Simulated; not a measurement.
# ScS4: from a guess to a relaxed structure, part 2 of 3

Aim: relax a trial structure of ScS4 and see where it ends.

DFT PBE, scalar-relativistic, plane waves, PAW. The steps go on from the part before.

## Step 3: Coarse relaxation

The input, input.yaml:

```yaml
crystal:
  lattice:
    - [4.83649264, 0.0, 0.0]
    - [-2.41824632, 4.18852549, 0.0]
    - [0.0, 0.0, 5.91933717]
  atoms:
    - { symbol: Sc, position: [0.0, 0.0, 0.5] }
    - { symbol: S, position: [0.5, 0.0, 0.5] }
    - { symbol: S, position: [0.0, 0.5, 0.5] }
    - { symbol: S, position: [0.5, 0.5, 0.5] }
    - { symbol: S, position: [0.0, 0.0, 0.0] }
basis:
  ecutwfc: 420
kpoints:
  mp_grid: { grid: [6, 6, 4] }
hamiltonian:
  xc: pbe
scf:
  occupations: { method: gaussian, width: 0.1 }
  lower_state_search: "off"
output:
  forces: true
  stress: true
  eigenvalues: true
relax:
  adjacent_minimum: "off"
  f_tol: 0.04
  max_steps: 70
  cell: { stress_tol: 0.4 }
```

On the command line:

```sh
> dft run input.yaml --threads 1 --pin off --max-ram 2560MiB --backend cpu --events-out ev --progress --plain --runs-dir out
```

What it wrote:

```text
Warning: RAYON_NUM_THREADS=1 ignored (pool sized by the plan → 1); use --threads N
Engine: dft, x86_64-unknown-linux-gnu
Pseudopotentials: kind: paw
Pseudopotential: Sc, paw, valence charge 11, recommended cutoff 420 eV (normal), Sc.paw
Pseudopotential: S, paw, valence charge 6, recommended cutoff 420 eV (normal), S.paw
Functional definition: PBE
  parameter kappa = 0.804
  parameter beta = 0.06672455060314922
  exchange = pbe_x(kappa = kappa, mu = beta*pi^2/3)
  correlation = pbe_c(beta = beta)
Crystal: 5 atoms, lattice volume = 119.913 Å³
Basis set: ecut = 420 eV, 2287 PW (Γ), exchange–correlation on 72×72×80 points (8 copies of the dense FFT grid, shifted against one another)
Bands: 23, of which v1, the nominal top of the filled ones, is band 18 counted from 1 (17 counted from 0)
Symmetry: 24 space group operations
Space group: P6/mmm (ITA 191), of the structure as read, at distance tolerance 4.9e-5 Å
k-points: 21 of 144
Non-local potential: Sc, projectors of the file, l = 0: 3, l = 1: 2, l = 2: 3, l = 3: 1
Non-local potential: S, projectors of the file, l = 0: 2, l = 1: 2, l = 2: 2
PAW form: soft (Blöchl's): semilocal exchange-correlation on the pseudo side does not see the compensation charge
PAW one-centre angular grid: Sc, 590 points (default); XC on 64 Gauss nodes
PAW one-centre angular grid: S, 110 points (default); XC on 64 Gauss nodes
Initial density: superposition of atomic densities (neutral atoms: chi_scale 0, normalization atom), corrected by the library's trained network
Initial wavefunctions: pseudopotential atomic-orbital guess
Functional: x = pbe(κ = 0.804, μ = 0.2195149727645171), c = pbe(β = 0.06672455060314922)
SCF iter   1: F=—  HF=-5743.546623 eV  |F-HF|=—  |Δ(HF+E_count)|=         —  Δρ=1.18e-2  dr2=4.91e-1  ethr=1.77e-3  ⟨swp⟩=5.6  Hψ=2355  notcnv=0
preconditioner: auto → LDOS  [metal: Δε(μ)=0.017 eV  Ē_g=8.028 eV  σ=0.100 eV  W_gap=0.10  n_scr=22 (ndim 8)  ℏωp=17.6 eV  f_vac=0.143  D(μ)=8.55/eV (n_scr^D=96)  β→1.0]
SCF iter   2: F=—  HF=-5743.536788 eV  |F-HF|=—  |Δ(HF+E_count)|=   9.83e-3  Δρ=1.08e-2  dr2=2.57e-1  ethr=1.40e-3  ⟨swp⟩=3.9  Hψ=1111  notcnv=0  defer=16
SCF iter   3: F=—  HF=-5743.486698 eV  |F-HF|=—  |Δ(HF+E_count)|=   5.01e-2  Δρ=5.50e-3  dr2=1.31e-1  ethr=7.34e-4  ⟨swp⟩=3.0  Hψ=833  notcnv=0  defer=17
SCF iter   4: F=—  HF=-5743.480063 eV  |F-HF|=—  |Δ(HF+E_count)|=   6.64e-3  Δρ=2.03e-3  dr2=6.09e-3  ethr=3.74e-4  ⟨swp⟩=1.2  Hψ=470  notcnv=0  defer=17
SCF iter   5: F=—  HF=-5743.478376 eV  |F-HF|=—  |Δ(HF+E_count)|=   1.69e-3  Δρ=4.18e-4  dr2=5.74e-4  ethr=1.74e-5  ⟨swp⟩=2.2  Hψ=763  notcnv=0  defer=17
SCF iter   6: F=—  HF=-5743.478390 eV  |F-HF|=—  |Δ(HF+E_count)|=   1.41e-5  Δρ=1.54e-4  dr2=4.58e-5  ethr=1.64e-6  ⟨swp⟩=1.7  Hψ=616  notcnv=0  defer=16
SCF iter   7: F=—  HF=-5743.478500 eV  |F-HF|=—  |Δ(HF+E_count)|=   1.09e-4  Δρ=5.28e-5  dr2=1.28e-5  ethr=1.31e-7  ⟨swp⟩=2.0  Hψ=702  notcnv=0  defer=16
SCF iter   8: F=-5743.478499 eV  HF=-5743.478499 eV  |F-HF|=7.02e-8  |Δ(HF+E_count)|=   5.77e-7  Δρ=9.02e-6  dr2=8.11e-8  ethr=2.86e-10  ⟨swp⟩=7.0  Hψ=2589  notcnv=0
SCF 1 converged in 8 iterations: F = -5743.478499 eV  dr2 = 8.11e-8
relax step   1: F+E_penalty+E_count = -5743.47849931 eV  Δ(F+E_penalty+E_count) = +0.000e0 eV  max|allowed force component| = 1.473e-30 eV/Å  Δτ_max = 0.0000 Å  P = +9.077 GPa  Ω = 119.913 Å³  (8 SCF iters, dr2 threshold 1.00e-7 eV, accepted)
Crystal: 5 atoms, lattice volume = 122.566 Å³
Basis set: ecut = 420 eV, 2461 PW (Γ), exchange–correlation on 72×72×80 points (8 copies of the dense FFT grid, shifted against one another)
Initial density: handed on by an earlier stage of this run
Initial wavefunctions: those handed on with the density
iter 1 solved again at ethr=1.16e-3 eV; its pass at ethr=3.10e-3 eV (dr2=4.07e-1 eV) is discarded
SCF iter   1: F=—  HF=-5744.519693 eV  |F-HF|=—  |Δ(HF+E_count)|=         —  Δρ=9.79e-3  dr2=4.04e-1  ethr=1.16e-3  ⟨swp⟩=1.0  Hψ=3261  notcnv=0
preconditioner: auto → LDOS  [metal: Δε(μ)=0.022 eV  Ē_g=7.918 eV  σ=0.100 eV  W_gap=0.12  n_scr=20 (ndim 8)  ℏωp=17.4 eV  f_vac=0.127  D(μ)=10.47/eV (n_scr^D=120)  β→1.0]
SCF iter   2: F=—  HF=-5744.482983 eV  |F-HF|=—  |Δ(HF+E_count)|=   3.67e-2  Δρ=3.79e-3  dr2=3.04e-2  ethr=1.15e-3  ⟨swp⟩=2.0  Hψ=576  notcnv=0
SCF iter   3: F=—  HF=-5744.484191 eV  |F-HF|=—  |Δ(HF+E_count)|=   1.21e-3  Δρ=2.40e-3  dr2=2.57e-2  ethr=8.70e-5  ⟨swp⟩=1.6  Hψ=634  notcnv=0
SCF iter   4: F=—  HF=-5744.482479 eV  |F-HF|=—  |Δ(HF+E_count)|=   1.71e-3  Δρ=8.77e-4  dr2=3.77e-3  ethr=7.36e-5  ⟨swp⟩=1.0  Hψ=483  notcnv=0
SCF iter   5: F=—  HF=-5744.482181 eV  |F-HF|=—  |Δ(HF+E_count)|=   2.98e-4  Δρ=2.03e-4  dr2=1.78e-4  ethr=1.08e-5  ⟨swp⟩=1.0  Hψ=515  notcnv=0
SCF iter   6: F=—  HF=-5744.482243 eV  |F-HF|=—  |Δ(HF+E_count)|=   6.15e-5  Δρ=6.55e-5  dr2=7.21e-6  ethr=5.08e-7  ⟨swp⟩=1.3  Hψ=547  notcnv=0
SCF iter   7: F=-5744.482241 eV  HF=-5744.482241 eV  |F-HF|=3.79e-8  |Δ(HF+E_count)|=   1.10e-6  Δρ=1.61e-5  dr2=3.18e-7  ethr=1.43e-9  ⟨swp⟩=5.0  Hψ=2426  notcnv=0
SCF 2 converged in 7 iterations: F = -5744.482241 eV  dr2 = 3.18e-7
relax step   2: F+E_penalty+E_count = -5744.48224141 eV  Δ(F+E_penalty+E_count) = -1.004e0 eV  max|allowed force component| = 1.933e-30 eV/Å  Δτ_max = 0.0000 Å  P = +3.146 GPa  Ω = 122.566 Å³  energy of the carried Pulay correction = -2.232e-4 eV  (7 SCF iters, dr2 threshold 5.00e-7 eV, accepted)
Crystal: 5 atoms, lattice volume = 121.098 Å³
Basis set: ecut = 420 eV, 2399 PW (Γ), exchange–correlation on 72×72×80 points (8 copies of the dense FFT grid, shifted against one another)
iter 1 solved again at ethr=4.45e-4 eV; its pass at ethr=3.10e-3 eV (dr2=1.56e-1 eV) is discarded
SCF iter   1: F=—  HF=-5744.983975 eV  |F-HF|=—  |Δ(HF+E_count)|=         —  Δρ=6.28e-3  dr2=1.55e-1  ethr=4.45e-4  ⟨swp⟩=1.0  Hψ=3251  notcnv=0
preconditioner: auto → LDOS  [metal: Δε(μ)=0.031 eV  Ē_g=7.719 eV  σ=0.100 eV  W_gap=0.17  n_scr=20 (ndim 8)  ℏωp=17.5 eV  f_vac=0.115  D(μ)=7.96/eV (n_scr^D=82)  β→1.0]
SCF iter   2: F=—  HF=-5744.966905 eV  |F-HF|=—  |Δ(HF+E_count)|=   1.71e-2  Δρ=3.06e-3  dr2=2.63e-2  ethr=4.42e-4  ⟨swp⟩=1.0  Hψ=483  notcnv=0
SCF iter   3: F=—  HF=-5744.965888 eV  |F-HF|=—  |Δ(HF+E_count)|=   1.02e-3  Δρ=1.54e-3  dr2=1.05e-2  ethr=7.52e-5  ⟨swp⟩=1.0  Hψ=523  notcnv=0
SCF iter   4: F=—  HF=-5744.964651 eV  |F-HF|=—  |Δ(HF+E_count)|=   1.24e-3  Δρ=3.89e-4  dr2=4.07e-4  ethr=3.00e-5  ⟨swp⟩=1.2  Hψ=501  notcnv=0
SCF iter   5: F=—  HF=-5744.964580 eV  |F-HF|=—  |Δ(HF+E_count)|=   7.08e-5  Δρ=2.45e-4  dr2=1.10e-4  ethr=1.16e-6  ⟨swp⟩=2.0  Hψ=839  notcnv=0
SCF iter   6: F=—  HF=-5744.964557 eV  |F-HF|=—  |Δ(HF+E_count)|=   2.31e-5  Δρ=3.34e-5  dr2=1.29e-6  ethr=3.14e-7  ⟨swp⟩=2.0  Hψ=783  notcnv=0
SCF iter   7: F=-5744.964558 eV  HF=-5744.964558 eV  |F-HF|=2.87e-8  |Δ(HF+E_count)|=   1.07e-6  Δρ=5.48e-6  dr2=3.06e-8  ethr=1.43e-9  ⟨swp⟩=6.8  Hψ=2054  notcnv=0
SCF 3 converged in 7 iterations: F = -5744.964558 eV  dr2 = 3.06e-8
relax step   3: F+E_penalty+E_count = -5744.96455812 eV  Δ(F+E_penalty+E_count) = -4.823e-1 eV  max|allowed force component| = 9.775e-29 eV/Å  Δτ_max = 0.0000 Å  P = +1.119 GPa  Ω = 121.098 Å³  energy of the carried Pulay correction = -1.899e-4 eV  (7 SCF iters, dr2 threshold 5.00e-7 eV, accepted)
Crystal: 5 atoms, lattice volume = 118.046 Å³
Basis set: ecut = 420 eV, 2303 PW (Γ), exchange–correlation on 72×72×80 points (8 copies of the dense FFT grid, shifted against one another)
iter 1 solved again at ethr=4.81e-4 eV; its pass at ethr=3.10e-3 eV (dr2=1.68e-1 eV) is discarded
SCF iter   1: F=—  HF=-5745.228530 eV  |F-HF|=—  |Δ(HF+E_count)|=         —  Δρ=6.75e-3  dr2=1.68e-1  ethr=4.81e-4  ⟨swp⟩=1.0  Hψ=3256  notcnv=0
preconditioner: auto → LDOS  [metal: Δε(μ)=0.040 eV  Ē_g=7.679 eV  σ=0.100 eV  W_gap=0.22  n_scr=20 (ndim 8)  ℏωp=17.8 eV  f_vac=0.101  D(μ)=6.48/eV (n_scr^D=70)  β→1.0]
SCF iter   2: F=—  HF=-5745.205868 eV  |F-HF|=—  |Δ(HF+E_count)|=   2.27e-2  Δρ=3.41e-3  dr2=3.16e-2  ethr=4.80e-4  ⟨swp⟩=2.0  Hψ=571  notcnv=0
SCF iter   3: F=—  HF=-5745.203798 eV  |F-HF|=—  |Δ(HF+E_count)|=   2.07e-3  Δρ=1.87e-3  dr2=1.02e-2  ethr=9.02e-5  ⟨swp⟩=2.2  Hψ=744  notcnv=0  defer=10
SCF iter   4: F=—  HF=-5745.202314 eV  |F-HF|=—  |Δ(HF+E_count)|=   1.48e-3  Δρ=8.39e-4  dr2=1.51e-3  ethr=2.93e-5  ⟨swp⟩=2.1  Hψ=892  notcnv=0  defer=11
SCF iter   5: F=—  HF=-5745.201973 eV  |F-HF|=—  |Δ(HF+E_count)|=   3.41e-4  Δρ=1.21e-4  dr2=2.16e-5  ethr=4.32e-6  ⟨swp⟩=2.1  Hψ=797  notcnv=0  defer=11
SCF iter   6: F=—  HF=-5745.201850 eV  |F-HF|=—  |Δ(HF+E_count)|=   1.23e-4  Δρ=2.38e-5  dr2=1.06e-6  ethr=6.16e-8  ⟨swp⟩=2.9  Hψ=804  notcnv=0  defer=11
SCF iter   7: F=-5745.201850 eV  HF=-5745.201851 eV  |F-HF|=5.51e-8  |Δ(HF+E_count)|=   4.22e-8  Δρ=5.68e-6  dr2=8.18e-8  ethr=1.43e-9  ⟨swp⟩=7.1  Hψ=2017  notcnv=0
SCF 4 converged in 7 iterations: F = -5745.201850 eV  dr2 = 8.18e-8
relax step   4: F+E_penalty+E_count = -5745.20185046 eV  Δ(F+E_penalty+E_count) = -2.373e-1 eV  max|allowed force component| = 1.735e-30 eV/Å  Δτ_max = 0.0000 Å  P = +0.886 GPa  Ω = 118.046 Å³  energy of the carried Pulay correction = -5.399e-5 eV  (7 SCF iters, dr2 threshold 5.00e-7 eV, accepted)
Crystal: 5 atoms, lattice volume = 120.067 Å³
Basis set: ecut = 420 eV, 2387 PW (Γ), exchange–correlation on 72×72×80 points (8 copies of the dense FFT grid, shifted against one another)
iter 1 solved again at ethr=6.38e-5 eV; its pass at ethr=3.10e-3 eV (dr2=2.23e-2 eV) is discarded
SCF iter   1: F=—  HF=-5745.230857 eV  |F-HF|=—  |Δ(HF+E_count)|=         —  Δρ=2.59e-3  dr2=2.09e-2  ethr=6.38e-5  ⟨swp⟩=1.6  Hψ=2939  notcnv=0
preconditioner: auto → LDOS  [metal: Δε(μ)=0.036 eV  Ē_g=7.614 eV  σ=0.100 eV  W_gap=0.20  n_scr=20 (ndim 8)  ℏωp=17.6 eV  f_vac=0.107  D(μ)=4.82/eV (n_scr^D=28)  β→1.0]
SCF iter   2: F=—  HF=-5745.227935 eV  |F-HF|=—  |Δ(HF+E_count)|=   2.92e-3  Δρ=2.00e-3  dr2=8.60e-3  ethr=5.99e-5  ⟨swp⟩=2.0  Hψ=896  notcnv=0
SCF iter   3: F=—  HF=-5745.226351 eV  |F-HF|=—  |Δ(HF+E_count)|=   1.58e-3  Δρ=7.85e-4  dr2=1.37e-3  ethr=2.46e-5  ⟨swp⟩=2.0  Hψ=944  notcnv=0
SCF iter   4: F=—  HF=-5745.226152 eV  |F-HF|=—  |Δ(HF+E_count)|=   1.99e-4  Δρ=2.76e-4  dr2=2.71e-4  ethr=3.90e-6  ⟨swp⟩=2.0  Hψ=615  notcnv=0
SCF iter   5: F=—  HF=-5745.226008 eV  |F-HF|=—  |Δ(HF+E_count)|=   1.45e-4  Δρ=4.54e-5  dr2=7.92e-6  ethr=7.73e-7  ⟨swp⟩=1.0  Hψ=485  notcnv=0
SCF iter   6: F=-5745.226006 eV  HF=-5745.226006 eV  |F-HF|=8.19e-9  |Δ(HF+E_count)|=   1.20e-6  Δρ=6.35e-6  dr2=5.48e-8  ethr=1.43e-9  ⟨swp⟩=4.1  Hψ=1926  notcnv=0
SCF 5 converged in 6 iterations: F = -5745.226006 eV  dr2 = 5.48e-8
relax step   5: F+E_penalty+E_count = -5745.22600646 eV  Δ(F+E_penalty+E_count) = -2.416e-2 eV  max|allowed force component| = 1.660e-30 eV/Å  Δτ_max = 0.0000 Å  P = -0.531 GPa  Ω = 120.067 Å³  energy of the carried Pulay correction = -1.971e-4 eV  (6 SCF iters, dr2 threshold 5.00e-7 eV, accepted)
Crystal: 5 atoms, lattice volume = 119.035 Å³
Basis set: ecut = 420 eV, 2315 PW (Γ), exchange–correlation on 72×72×80 points (8 copies of the dense FFT grid, shifted against one another)
iter 1 solved again at ethr=6.04e-6 eV; its pass at ethr=3.10e-3 eV (dr2=2.11e-3 eV) is discarded
SCF iter   1: F=—  HF=-5745.228722 eV  |F-HF|=—  |Δ(HF+E_count)|=         —  Δρ=7.66e-4  dr2=2.06e-3  ethr=6.04e-6  ⟨swp⟩=2.6  Hψ=2808  notcnv=0
preconditioner: auto → LDOS  [metal: Δε(μ)=0.053 eV  Ē_g=7.609 eV  σ=0.100 eV  W_gap=0.29  n_scr=20 (ndim 8)  ℏωp=17.7 eV  f_vac=0.103  D(μ)=4.40/eV (n_scr^D=28)  β→1.0]
SCF iter   2: F=—  HF=-5745.228624 eV  |F-HF|=—  |Δ(HF+E_count)|=   9.72e-5  Δρ=9.37e-4  dr2=1.87e-3  ethr=5.89e-6  ⟨swp⟩=2.1  Hψ=828  notcnv=0
SCF iter   3: F=—  HF=-5745.228197 eV  |F-HF|=—  |Δ(HF+E_count)|=   4.27e-4  Δρ=1.41e-4  dr2=6.14e-5  ethr=5.33e-6  ⟨swp⟩=2.0  Hψ=794  notcnv=0
SCF iter   4: F=—  HF=-5745.228065 eV  |F-HF|=—  |Δ(HF+E_count)|=   1.32e-4  Δρ=5.52e-5  dr2=1.05e-5  ethr=1.75e-7  ⟨swp⟩=2.0  Hψ=637  notcnv=0
SCF iter   5: F=-5745.228064 eV  HF=-5745.228064 eV  |F-HF|=2.12e-7  |Δ(HF+E_count)|=   1.25e-6  Δρ=1.10e-5  dr2=2.92e-7  ethr=1.43e-9  ⟨swp⟩=4.4  Hψ=2035  notcnv=0
SCF 6 converged in 5 iterations: F = -5745.228064 eV  dr2 = 2.92e-7
relax step   6: F+E_penalty+E_count = -5745.22806377 eV  Δ(F+E_penalty+E_count) = -2.057e-3 eV  max|allowed force component| = 1.473e-30 eV/Å  Δτ_max = 0.0000 Å  P = -0.011 GPa  Ω = 119.035 Å³  energy of the carried Pulay correction = -1.327e-4 eV  (5 SCF iters, dr2 threshold 5.00e-7 eV, accepted)
Basis set: ecut = 420 eV, 2315 PW (Γ), exchange–correlation on 72×72×72 points (8 copies of the dense FFT grid, shifted against one another)
Initial wavefunctions: pseudopotential atomic-orbital guess (no wavefunctions were taken with the density)
iter 1 solved again at ethr=7.90e-8 eV; its pass at ethr=3.10e-3 eV (dr2=2.76e-5 eV) is discarded
SCF iter   1: F=—  HF=-5745.229126 eV  |F-HF|=—  |Δ(HF+E_count)|=         —  Δρ=1.12e-4  dr2=1.71e-6  ethr=7.90e-8  ⟨swp⟩=3.5  Hψ=3790  notcnv=0
preconditioner: auto → LDOS  [metal: Δε(μ)=0.054 eV  Ē_g=7.625 eV  σ=0.100 eV  W_gap=0.29  n_scr=20 (ndim 8)  ℏωp=17.7 eV  f_vac=0.104  D(μ)=4.41/eV (n_scr^D=28)  β→1.0]
SCF iter   2: F=—  HF=-5745.229150 eV  |F-HF|=—  |Δ(HF+E_count)|=   2.42e-5  Δρ=9.29e-6  dr2=1.21e-7  ethr=4.89e-9  ⟨swp⟩=2.0  Hψ=850  notcnv=0
SCF iter   3: F=—  HF=-5745.229150 eV  |F-HF|=—  |Δ(HF+E_count)|=   4.38e-9  Δρ=4.86e-6  dr2=4.96e-8  ethr=3.47e-10  ⟨swp⟩=2.0  Hψ=831  notcnv=0
SCF iter   4: F=—  HF=-5745.229150 eV  |F-HF|=—  |Δ(HF+E_count)|=   7.99e-9  Δρ=2.16e-6  dr2=1.26e-8  ethr=1.42e-10  ⟨swp⟩=2.0  Hψ=802  notcnv=0
SCF iter   5: F=-5745.229150 eV  HF=-5745.229150 eV  |F-HF|=1.79e-9  |Δ(HF+E_count)|=   1.90e-9  Δρ=8.91e-7  dr2=2.10e-9  ethr=9.14e-12  ⟨swp⟩=4.6  Hψ=1733  notcnv=0
SCF 7 converged in 5 iterations: F = -5745.229150 eV  dr2 = 2.10e-9
relax step   7: F+E_penalty+E_count = -5745.22914977 eV  Δ(F+E_penalty+E_count) = -1.086e-3 eV  max|allowed force component| = 1.440e-30 eV/Å  Δτ_max = 0.0000 Å  P = +0.004 GPa  Ω = 119.035 Å³  stress off target by 1.26e-2 GPa  SCF on the basis re-selected at this cell (its energy is not comparable with the rows above)  (5 SCF iters)
basis re-selected at this cell: Δ(F+E_penalty+E_count) = -1.086e-3 eV, ΔP = +0.015 GPa vs the last step (what re-selecting the basis moved, of the pressure what is left beyond the Pulay correction that the steps carried, after the strain that the cell walked since its last selection, with what the two solves' SCF thresholds leave and, on support functions, any second-order correction that the steps lacked; it is no measure of the basis error at this ecutwfc). The dense FFT grid was sized anew with the basis: this SCF ran on 36×36×36 points, the steps before it on 36×36×40, so part of this shift can come from that change (see relax.cell in the input reference). This SCF's stress stands 1.26e-2 GPa from its target on what of the cell is left free (relax.cell.stress_tol is 4.00e-1 GPa) and its largest allowed force component is 1.44e-30 eV/Å (relax.f_tol is 4.00e-2 eV/Å): within both
SCF converged after 5 iterations
Free energy (F): -5745.229150 eV
Harris-Foulkes:  -5745.229150 eV  (|F-HF|=1.79e-9)
Internal energy: -5745.207101 eV  (E = F + TS)
E sigma→0 (E₀):  -5745.218125 eV
Entropy (-TS):   -0.022049 eV (-4.410 meV/atom)
Fermi energy:    4.236739 eV
--- Per-component energies (eV) ---
  E_band       = -254.413870
  E_kinetic    = 682.322027
  E_local      = -1900.165880  (includes V_loc(G=0)·N_el)
  E_nonlocal   = 196.347235
  E_hartree    = 688.494101
  E_xc         = -490.134224
  E_vxc        = -475.355902  (∫ρ·V_xc dr)
  E_paw        = -3355.484963  (= ΣΔE_a)
  E_vpaw       = -134.549354  (= ΣTr[D̂ρ^β])
  E_aug_tail   = 0.000016  (compensation charges beyond the density's cutoff)
  E_ewald      = -1566.585412
  E_smearing   = -0.022049  (= −TS)
  E_closure    = 0.000000  (closes the sum)
  Σ components = -5745.229150   (vs F -5745.229150, Δ=0.00e0)
--- Forces (eV/Å), atoms counted from 1 ---
  atom   1  Sc    -0.00000000     0.00000000     0.00000000
  atom   2  S      0.00000000    -0.00000000     0.00000000
  atom   3  S      0.00000000     0.00000000     0.00000000
  atom   4  S     -0.00000000     0.00000000     0.00000000
  atom   5  S     -0.00000000     0.00000000     0.00000000
  max |Σ_I F_I| component: 3.32e-30 eV/Å
--- Stress (GPa, compression-positive) ---
        0.012609       0.000000       0.000000
        0.000000       0.012609       0.000000
        0.000000       0.000000      -0.012595
  P = ⅓ Tr σ = 0.0042 GPa (0.042 kbar)
--- Band table (eV; the first three rows and the last of 21) ---
  k-point 0: bands = ["-44.6394", "-23.3305", "-23.3305", "-23.2341", "-10.3335", "-6.7336", "-6.6503", "-6.6503", "-2.2192", "-0.2780", "-0.2780", "0.6864", "3.7127", "4.0017", "4.0017", "4.0307", "4.0307", "5.9251", "6.1821", "6.1821", "7.1012", "7.1390", "7.1390"]
  k-point 1: bands = ["-44.6393", "-23.3303", "-23.3303", "-23.2392", "-10.3120", "-6.6444", "-6.6444", "-6.6345", "-2.2118", "-0.2231", "-0.2231", "0.7117", "2.5787", "3.4400", "3.4400", "3.9287", "3.9287", "5.9282", "7.0546", "7.0546", "7.1437", "7.1437", "7.2890"]
  k-point 2: bands = ["-44.6392", "-23.3302", "-23.3302", "-23.2443", "-10.2906", "-6.6385", "-6.6385", "-6.5299", "-2.2043", "-0.1627", "-0.1627", "1.0311", "1.4149", "3.0436", "3.0436", "3.8312", "3.8312", "5.9313", "7.1484", "7.1484", "7.3542", "7.8049", "7.8049"]
  k-point 20: bands = ["-44.6391", "-23.3372", "-23.3372", "-23.2440", "-8.8314", "-8.8314", "-6.8967", "-6.4835", "0.2024", "0.2816", "0.2816", "1.1816", "1.1816", "1.7954", "3.5486", "3.5486", "3.7660", "4.3309", "4.3309", "5.2848", "8.0865", "8.0865", "8.8007"]
--- Relaxed structure (6 steps of the walk, 6 accepted, 1 SCFs on fresh bases) ---
  F+E_penalty+E_count = -5745.22914977 eV   max|allowed force component| = 1.440e-30 eV/Å   (the final SCF, on the basis selected at the relaxed cell)
  cell:  # Å, volume = 119.0353 Å³
    - [5.253775218277422, 0.0, 0.0]
    - [-2.626887609138711, 4.549902804801381, 0.0]
    - [0.0, 0.0, 4.979687921193565]
  atoms:
    - { symbol: Sc, position: [-1.445843652548948e-36, -1.1495274104517783e-36, 0.5] }
    - { symbol: S, position: [0.5, -1.1495274104517783e-36, 0.5] }
    - { symbol: S, position: [0.0, 0.5, 0.5] }
    - { symbol: S, position: [0.5, 0.5, 0.5] }
    - { symbol: S, position: [2.379958122634163e-37, 7.66351606967852e-37, 0.0] }
```

Run time: 22 s. Hardware: 1 thread of AMD EPYC 7B13 (Zen 3), shared host; peak memory 0.45 GiB.

The steps of the relaxation:

| step | E - E(step 1) (eV/cell) | largest force component (eV/Å) | pressure (GPa) | volume (Å³) |
| --- | --- | --- | --- | --- |
| 1 | 0.0000 | 0.0000 | 9.08 | 119.91 |
| 2 | -1.0037 | 0.0000 | 3.15 | 122.57 |
| 3 | -1.4861 | 0.0000 | 1.12 | 121.10 |
| 4 | -1.7234 | 0.0000 | 0.89 | 118.05 |
| 5 | -1.7475 | 0.0000 | -0.53 | 120.07 |
| 6 | -1.7496 | 0.0000 | -0.01 | 119.04 |
| 7 | -1.7507 | 0.0000 | 0.00 | 119.04 |

Step 1 is the start. Step 7 repeats the geometry before it on a plane-wave basis chosen anew for that cell, so its energy need not be comparable with the rows above.

|  | before | after | change |
| --- | --- | --- | --- |
| a (Å) | 4.836 | 5.254 | +8.6 % |
| b (Å) | 4.836 | 5.254 | +8.6 % |
| c (Å) | 5.919 | 4.980 | -15.9 % |
| volume (Å³/atom) | 23.98 | 23.81 | -0.7 % |
| shortest distance (Å) | 2.418 | 2.490 | +3.0 % |
| space group (0.01 Å) | P6/mmm | P6/mmm | same |

The run keeps the 24 symmetry operations of the start, so it could not have lowered the symmetry.

(Continued in part 3 of 3.)
